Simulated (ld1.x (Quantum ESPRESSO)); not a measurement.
# Pseudopotential generation for Br: PAW, PBE

Aim: build the potential from the settings below, then test how well it stands in for the atom: other configurations, scattering, ghost states and the plane-wave cutoff that it needs.

The numbers are computed with ld1.x (Quantum ESPRESSO) 7.5 (PBE, scalar-relativistic, spin-unpolarised reference atom).

### Step 1. The atom and the settings

The settings as typed:

- element: bromine (Br, Z = 35)
- type: PAW
- frozen core: [Ar]
- valence charge: 17
- reference configuration: 3d10 4s1.5 4p5.5
- partial waves: 4s (bound): rcut 1.30, rcutus 1.60 bohr; 4s channel at 3.6 Ry: rcut 1.30, rcutus 1.60 bohr; 4p (bound): rcut 1.55, rcutus 2.00 bohr; 4p channel at 2.05 Ry: rcut 1.55, rcutus 2.00 bohr; 3d (bound): rcut 0.70, rcutus 0.95 bohr; 3d channel at -2.35 Ry: rcut 0.70, rcutus 0.95 bohr
- local potential: all-electron potential smoothed inside 0.95 bohr (lloc = -1)
- core correction: Bessel-smoothed model core inside 0.45 bohr
- augmentation charge: PSQ, inside the norm-conserving radii

An earlier all-electron run gives the scale for the radii.

All-electron outer shells of the reference configuration (PBE, scalar-relativistic, ld1.x):

```json
{"shell": "3s", "level (eV)": "-238.88", "outermost node (bohr)": "0.23", "outermost maximum (bohr)": "0.48"}
{"shell": "3p", "level (eV)": "-174.29", "outermost node (bohr)": "0.21", "outermost maximum (bohr)": "0.48"}
{"shell": "3d", "level (eV)": "-67.50", "outermost node (bohr)": "–", "outermost maximum (bohr)": "0.43"}
{"shell": "4s", "level (eV)": "-20.54", "outermost node (bohr)": "0.67", "outermost maximum (bohr)": "1.41"}
{"shell": "4p", "level (eV)": "-8.16", "outermost node (bohr)": "0.70", "outermost maximum (bohr)": "1.66"}
```

### Step 2. The generation run

Br.in reads:

```
 &input
   title='Br', zed=35., rel=1, dft='PBE', iswitch=3,
   config='[Ar] 3d10 4s1.5 4p5.5',
   nld=3, rlderiv=2.20, eminld=-7.0, emaxld=5.0, deld=0.02
 /
 &inputp
   pseudotype=3, lpaw=.true., tm=.true., lloc=-1, rcloc=0.95,
   nlcc=.true., new_core_ps=.true., rcore=0.45,
   which_augfun='PSQ', rmatch_augfun_nc=.true.,
   file_pseudopw='Br.UPF', file_wfcaegen='ae.wfc', file_wfcncgen='nc.wfc', file_beta='beta', file_chi='chi', file_wfcusgen='us.wfc'
 /
6
4S  1  0   1.50   0.00  1.30  1.60  0.0
4S  1  0   0.00   3.60  1.30  1.60  0.0
4P  2  1   5.50   0.00  1.55  2.00  0.0
4P  2  1   0.00   2.05  1.55  2.00  0.0
3D  3  2  10.00   0.00  0.70  0.95  0.0
3D  3  2   0.00  -2.35  0.70  0.95  0.0
 &test
   configts(1)='3d10 4s1.5 4p5.5'
 /
```

The run is started by

```
$ ld1.x < Br.in > Br.out
```

Output in Br.out (without the banner and most projector matrices):

```text
     Program LD1 v.7.5
     --------------------------- All-electron run ----------------------------

     Br
     scalar relativistic calculation

     atomic number is 35.00
     dft =PBE   lsd =0 sic =0 latt =0  beta=0.20 tr2=1.0E-14
     Exchange-correlation= PBE
                           (   1   4   3   4   0   0   0)
     mesh =1213 r(mesh) =  98.95369 a.u. xmin = -7.00 dx = 0.01250
     1 Ry =  13.60569312 eV, c = 137.03599908

     n l     nl                  e(Ry)          e(Ha)          e(eV)
     1 0     1S 1( 2.00)      -978.9241      -489.4621    -13318.9415
     2 0     2S 1( 2.00)      -127.4389       -63.7194     -1733.8945
     2 1     2P 1( 6.00)      -112.4050       -56.2025     -1529.3481
     3 0     3S 1( 2.00)       -17.5570        -8.7785      -238.8758
     3 1     3P 1( 6.00)       -12.8100        -6.4050      -174.2885
     3 2     3D 1(10.00)        -4.9611        -2.4806       -67.4997
     4 0     4S 1( 1.50)        -1.5093        -0.7547       -20.5357
     4 1     4P 1( 5.50)        -0.6000        -0.3000        -8.1632

     final scf error:  7.1E-16 reached in  35 iterations

     Etot =   -5212.376673 Ry,   -2606.188336 Ha,  -70917.997450 eV

     Ekin =    5325.131044 Ry,    2662.565522 Ha,   72452.098824 eV
     Encl =  -12566.975635 Ry,   -6283.487817 Ha, -170982.413967 eV
     Eh   =    2213.591690 Ry,    1106.795845 Ha,   30117.449234 eV
     Exc  =    -184.123772 Ry,     -92.061886 Ha,   -2505.131539 eV

     normalization and overlap integrals

     s(1S/1S) =  1.000000  <r> =   0.0427  <r2> =    0.0025  r(max) =   0.0279
     s(2S/2S) =  1.000000  <r> =   0.1895  <r2> =    0.0424  r(max) =   0.1584
     s(2P/2P) =  1.000000  <r> =   0.1654  <r2> =    0.0335  r(max) =   0.1280
     s(3S/3S) =  1.000000  <r> =   0.5514  <r2> =    0.3497  r(max) =   0.4817
     s(3P/3P) =  1.000000  <r> =   0.5640  <r2> =    0.3727  r(max) =   0.4817
     s(3D/3D) =  1.000000  <r> =   0.5900  <r2> =    0.4319  r(max) =   0.4305
     s(4S/4S) =  1.000000  <r> =   1.6683  <r2> =    3.1940  r(max) =   1.4115
     s(4P/4P) =  1.000000  <r> =   2.0869  <r2> =    5.1353  r(max) =   1.6606

     ------------------------ End of All-electron run ------------------------

     --------------------- Generating PAW atomic setup --------------------

      Generating local potential from pseudized AE potential:
      Matching radius rcloc =   0.9500

      Local pseudo, rcloc= 0.946 Estimated cut-off energy=    27.45 Ry

      Computing core charge for nlcc:

       r > 0.45 : true rho core
      Core charge pseudized with two Bessel functions
      Integrated core pseudo-charge :   9.03
      Wfc-us  4S rcutus= 1.599  Estimated cut-off energy=    18.16 Ry
      Wfc-us  4S rcutus= 1.599  Estimated cut-off energy=    31.29 Ry
      Wfc-us  4P rcutus= 2.003  Estimated cut-off energy=    19.29 Ry
      Wfc-us  4P rcutus= 2.003  Estimated cut-off energy=    30.62 Ry
      Wfc-us  3D rcutus= 0.946  Estimated cut-off energy=   132.32 Ry
      Wfc-us  3D rcutus= 0.946  Estimated cut-off energy=   779.51 Ry

     Required augmentation: PSQ   radius:    2.000000

     Q pseudized with Bessel functions
     Expected ecutrho=     823.5376 due to l1=  2   l2=  2

     Estimated PAW energy = -450.306078 Ryd

     The PAW screened D coefficients
     4.97250     4.96534     0.00000     0.00000     0.00000     0.00000
     4.96534     5.12522     0.00000     0.00000     0.00000     0.00000
     0.00000     0.00000     1.41200     1.48528     0.00000     0.00000
     0.00000     0.00000     1.48528     1.60119     0.00000     0.00000
     0.00000     0.00000     0.00000     0.00000    -6.78685    -1.94999
     0.00000     0.00000     0.00000     0.00000    -1.94999    -2.51131

     The PAW descreened D coefficients (US)
     1.90398     1.35945     0.00000     0.00000     0.00000     0.00000
     1.35945     0.88584     0.00000     0.00000     0.00000     0.00000
     0.00000     0.00000     0.23299     0.06184     0.00000     0.00000
     0.00000     0.00000     0.06184    -0.19422     0.00000     0.00000
     0.00000     0.00000     0.00000     0.00000     8.15964    10.35673
     0.00000     0.00000     0.00000     0.00000    10.35673     3.45214

     ------------------- End of pseudopotential generation -------------------

     [... the all-electron block is printed once more ...]


     Computing logarithmic derivative in   2.19992
     Computing logarithmic derivative in   2.19992
     Computing the partial wave expansion
     R is outside the sphere for l=    0 j= 0.00
     R is outside the sphere for l=    0 j= 0.00
     R is outside the sphere for l=    1 j= 0.00
     R is outside the sphere for l=    1 j= 0.00
     R is outside the sphere for l=    2 j= 0.00
     R is outside the sphere for l=    2 j= 0.00

     ---------------------- Testing the pseudopotential ----------------------

     Br
     scalar relativistic calculation

     atomic number is 35.00   valence charge is 17.00
     dft = SLA  PW   PBX  PBC   lsd =0 sic =0 latt =0  beta=0.20 tr2=1.0E-14
     mesh =1213 r(mesh) =  98.95369 xmin = -7.00 dx = 0.01250

     n l     nl             e AE (Ry)        e PS (Ry)    De AE-PS (Ry)
     3 2     3D   1(10.00)       -4.96114       -4.96119        0.00006
     1 0     4S   1( 1.50)       -1.50935       -1.50936        0.00001
     2 1     4P   1( 5.50)       -0.59998       -0.59999        0.00000

     eps = 1.2E-16  iter =  6

     Etot =   -5212.376673 Ry,   -2606.188336 Ha,  -70917.997450 eV
     Etotps =  -450.306298 Ry,    -225.153149 Ha,   -6126.729298 eV

     Ekin =     473.212722 Ry,     236.606361 Ha,    6438.387083 eV
     Encl =   -1001.392641 Ry,    -500.696321 Ha,  -13624.640974 eV
     Ehrt =     261.997311 Ry,     130.998656 Ha,    3564.655013 eV
     Ecxc =    -184.123690 Ry,     -92.061845 Ha,   -2505.130420 eV
     (Ecc =     -23.906445 Ry,     -11.953222 Ha,    -325.263748 eV)

     ---------------------- End of pseudopotential test ----------------------
```

It took 1.9 s on 1 thread of Neoverse-V2, shared host. (Generation and the later configuration tests together.)

Partial waves on a coarse radial grid (AE all-electron, PS pseudo):

```
r (bohr)   3d AE   3d PS
   0.100  0.2432  0.0157
   0.200  0.7727  0.1129
   0.300  1.1467  0.3196
   0.400  1.2897  0.5908
   0.500  1.2686  0.8349
   0.600  1.1606  0.9693
   0.700  1.0176  0.9669
   0.800  0.8688  0.8645
   0.900  0.7287  0.7288
   1.000  0.6038  0.6038
   1.100  0.4961  0.4961
   1.200  0.4052  0.4052
   1.300  0.3296  0.3296
   1.400  0.2672  0.2672
   1.500  0.2160  0.2160
   1.600  0.1742  0.1742
   1.700  0.1402  0.1402
   1.800  0.1127  0.1127
   1.900  0.0904  0.0904
   2.000  0.0725  0.0725
   2.100  0.0581  0.0581
   2.200  0.0465  0.0465
   2.300  0.0372  0.0372
   2.400  0.0298  0.0298
   2.500  0.0238  0.0238
   2.600  0.0190  0.0190
```

[end of part 1 of 2]
